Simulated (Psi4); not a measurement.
# GeH2 (SMILES [H][Ge][H]) at HF/aug-cc-pVTZ

What is the vertical singlet–triplet gap of GeH2 at HF/aug-cc-pVTZ? 

The calculation is run with Psi4 1.11.

2 further runs of the same task are left out: 2 set aside as unsound or not needed.

## Step 1: The molecule

GeH2: 3 atoms, total charge 0, spin state singlet. SMILES: `[H][Ge][H]`. Geometry: a GFN2-xTB relaxation, a rough one for these elements and not checked as a minimum.

Bond lengths: Ge1–H2 1.609 Å, Ge1–H3 1.607 Å. Angles: H2–Ge1–H3 86.5°.

## Step 2: Energy and gradient at HF/aug-cc-pVTZ

calc.inp reads:

```
memory 1600 mb

molecule system {
  Ge
  H 1 r2
  H 1 r3 2 a3

  r2 = 1.608908
  r3 = 1.60716
  a3 = 86.46013
  symmetry c1
  no_reorient
  no_com
}

set {
  basis aug-cc-pVTZ
  puream true
  e_convergence 1e-09
  d_convergence 1e-08
  scf_type pk
}

e, wfn = gradient("scf", return_wfn=True)
oeprop(wfn, "MAYER_INDICES", "WIBERG_LOWDIN_INDICES", "MULLIKEN_CHARGES")
```

The run is started by

```console
psi4 -i calc.inp -o calc.out -n 1
```

calc.out (excerpt; [...] marks lines left out):

```text
[...]
  Running in c1 symmetry.
[...]
  Nuclear repulsion =   21.301571922213796
[...]
  Multiplicity = 1
[...]
  Nalpha       = 17
  Nbeta        = 17
[...]
    Number of basis functions: 105
[...]
   @RHF iter   1: -2075.57028493147254   -3.48170e+00   1.83841e-02 ADIIS/DIIS
[...]
   @RHF iter   9: -2076.51464155593931   -1.37788e-10   9.96800e-09 DIIS
[...]
    Orbital Energies [Eh]
    ---------------------
    Doubly Occupied:
       1A   -405.241723     2A    -52.147600     3A    -46.235263
       4A    -46.233253     5A    -46.232723     6A     -7.189579
       7A     -5.167183     8A     -5.159804     9A     -5.157301
      10A     -1.642903    11A     -1.639614    12A     -1.636415
      13A     -1.630151    14A     -1.626546    15A     -0.671727
      16A     -0.427771    17A     -0.344010
[...]
  @RHF Final Energy: -2076.51464155593931
   => Energetics <=
    Nuclear Repulsion Energy =             21.3015719222137960
    One-Electron Energy =               -2938.8652942392127443
    Two-Electron Energy =                 841.0490807610592583
    Total Energy =                      -2076.5146415559393063
[...]
 Multipole Moments:
 ------------------------------------------------------------------------------------
     Multipole            Electronic (a.u.)      Nuclear  (a.u.)        Total (a.u.)
 ------------------------------------------------------------------------------------
 L = 1.  Multiply by 2.5417464519 to convert [e a0] to [Debye]
 Dipole X            :          1.7160144           -1.6634423            0.0525721
 Dipole Y            :          1.8296380           -1.7713371            0.0583009
 Dipole Z            :          0.0000000            0.0000000            0.0000000
 Magnitude           :                                                    0.0785036
[...]
  -Total Gradient:
     Atom            X                  Y                   Z
    ------   -----------------  -----------------  -----------------
       1        0.011878987886     0.013090852561     0.000000000014
       2       -0.006566405316    -0.006176094590    -0.000000000004
       3       -0.005312582573    -0.006914757969    -0.000000000010
[...]
  Mulliken Charges: (a.u.)
   Center  Symbol    Alpha    Beta     Spin     Total
       1    GE    15.85478 15.85478  0.00000  0.29045
       2     H     0.57276  0.57276  0.00000 -0.14553
       3     H     0.57246  0.57246  0.00000 -0.14492
   Total alpha = 17.00000, Total beta = 17.00000, Total charge = -0.00000
  Mayer Bond Indices:
[...]
```

It took 77 s on 1 thread of Intel Xeon Platinum 8259CL at 2.50GHz (Skylake/Cascade Lake), shared host; peak memory 1.2 GiB.

## Step 3: The triplet: the energy at UHF/aug-cc-pVTZ

geh2.xyz reads:

```xyz
3
GeH2
Ge     0.004590    -0.009050    -0.781020
H      1.098840    -0.017820     0.398440
H     -1.103430     0.026870     0.382580
```

job.py reads:

```python
import psi4

psi4.set_memory(1600000000)
psi4.set_num_threads(1)
psi4.set_output_file('geh2.out', False)

with open('geh2.xyz') as f:
    atoms = ''.join(f.readlines()[2:])
geom = psi4.geometry('0 3\n' + atoms + 'symmetry c1\nno_reorient\nno_com')

options = {'basis': 'aug-cc-pVTZ', 'reference': 'uhf', 'puream': True, 'e_convergence': 1e-09, 'd_convergence': 1e-08, 'scf_type': 'pk', 'maxiter': 200}
psi4.set_options(options)

e_tot, wfn = psi4.energy("hf", return_wfn=True)
psi4.oeprop(wfn, "WIBERG_LOWDIN_INDICES", "MAYER_INDICES", "DIPOLE", title="HF")
print(f'total energy {e_tot:.8f} hartree = {e_tot * 27.211386:.5f} eV')
for k, v in sorted(psi4.core.scalar_variables().items()):
    print(f'{k:45s} {v:18.10f}')
```

The run is started by

```console
python job.py
```

geh2.out (excerpt; [...] marks lines left out):

```text
[...]
  Running in c1 symmetry.
[...]
  Nuclear repulsion =   21.301569509305622
[...]
  Multiplicity = 3
[...]
  Nalpha       = 18
  Nbeta        = 16
[...]
    Number of basis functions: 105
[...]
   @UHF iter   1: -2075.51804605005464   -3.42946e+00   1.83958e-02 DIIS/ADIIS
[...]
   @UHF iter  15: -2076.47801056972776   -1.18234e-11   3.92883e-09 DIIS
[...]
   @S^2 Observed:                2.006391327E+00
[...]
    Orbital Energies [Eh]
    ---------------------
    Alpha Occupied:
       1A   -405.250162     2A    -52.154861     3A    -46.243658
       4A    -46.242102     5A    -46.240633     6A     -7.200721
       7A     -5.177741     8A     -5.174662     9A     -5.169673
      10A     -1.646395    11A     -1.645964    12A     -1.645758
      13A     -1.643727    14A     -1.642737    15A     -0.727228
      16A     -0.446374    17A     -0.426699    18A     -0.303269
    Alpha Virtual:
      19A      0.029293    20A      0.046822    21A      0.052420
      22A      0.060600    23A      0.069844    24A      0.107904
      25A      0.118885    26A      0.129384    27A      0.136434
[...]
  @UHF Final Energy: -2076.47801056972776
   => Energetics <=
    Nuclear Repulsion Energy =             21.3015695093056223
    One-Electron Energy =               -2938.5483848109606697
    Two-Electron Energy =                 840.7688047319273892
    Total Energy =                      -2076.4780105697277577
  UHF NO Occupations:
  HONO-2 :   16  A 1.9977408
  HONO-1 :   17  A 1.0000000
[...]
 Multipole Moments:
 ------------------------------------------------------------------------------------
     Multipole            Electronic (a.u.)      Nuclear  (a.u.)        Total (a.u.)
 ------------------------------------------------------------------------------------
 L = 1.  Multiply by 2.5417464519 to convert [e a0] to [Debye]
 Dipole X            :         -0.2678102            0.2688891            0.0010790
 Dipole Y            :          0.5261558           -0.5301627           -0.0040069
 Dipole Z            :         45.4058413          -45.7533309           -0.3474895
 Magnitude           :                                                    0.3475143
[...]
```

On the terminal:

```text
total energy -2076.47801057 hartree = -56503.84467 eV
CURRENT ENERGY                                  -2076.4780105697
CURRENT REFERENCE ENERGY                        -2076.4780105697
DD SOLVATION ENERGY                                 0.0000000000
HF KINETIC ENERGY                                2076.4011378979
HF POTENTIAL ENERGY                             -4152.8791484676
HF TOTAL ENERGY                                 -2076.4780105697
HF VIRIAL RATIO                                     2.0000370221
NUCLEAR REPULSION ENERGY                           21.3015695093
ONE-ELECTRON ENERGY                             -2938.5483848110
PCM POLARIZATION ENERGY                             0.0000000000
PE ENERGY                                           0.0000000000
SCF ITERATION ENERGY                            -2076.4780105697
SCF ITERATIONS                                     15.0000000000
SCF TOTAL ENERGY                                -2076.4780105697
TWO-ELECTRON ENERGY                               840.7688047319
```

It took 22 s on 1 thread of Intel Xeon Platinum 8259CL at 2.50GHz (Skylake/Cascade Lake), shared host; peak memory 1.2 GiB.

## Step 4: Outcome

Level: HF/aug-cc-pVTZ.

| quantity | value |
| --- | --- |
| singlet: total energy | -2076.51464 Eh |
| singlet: dipole moment | 0.20 D |
| singlet: HOMO energy | -9.36 eV |
| singlet: LUMO energy | -0.16 eV |
| singlet: HOMO–LUMO gap | 9.20 eV |
| singlet: largest force on an atom | 0.909 eV/Å |
| triplet: total energy | -2076.47801 Eh |
| triplet: dipole moment | 0.88 D |
| triplet: HOMO energy (highest over α and β) | -8.25 eV |
| triplet: LUMO energy (lowest over α and β) | -0.74 eV |
| triplet: ⟨S²⟩ | 2.006 |
| vertical energy of the triplet above the singlet | 0.997 eV |

In words: At this shape the triplet lies 1.00 eV (23.0 kcal/mol) above the singlet. The largest force (singlet) is 0.91 eV/Å: the shape isn't a stationary point for this species at this level. Mulliken charges (singlet) run from -0.15 on H2 to +0.29 on Ge1; in a basis this large or diffuse they mean little.
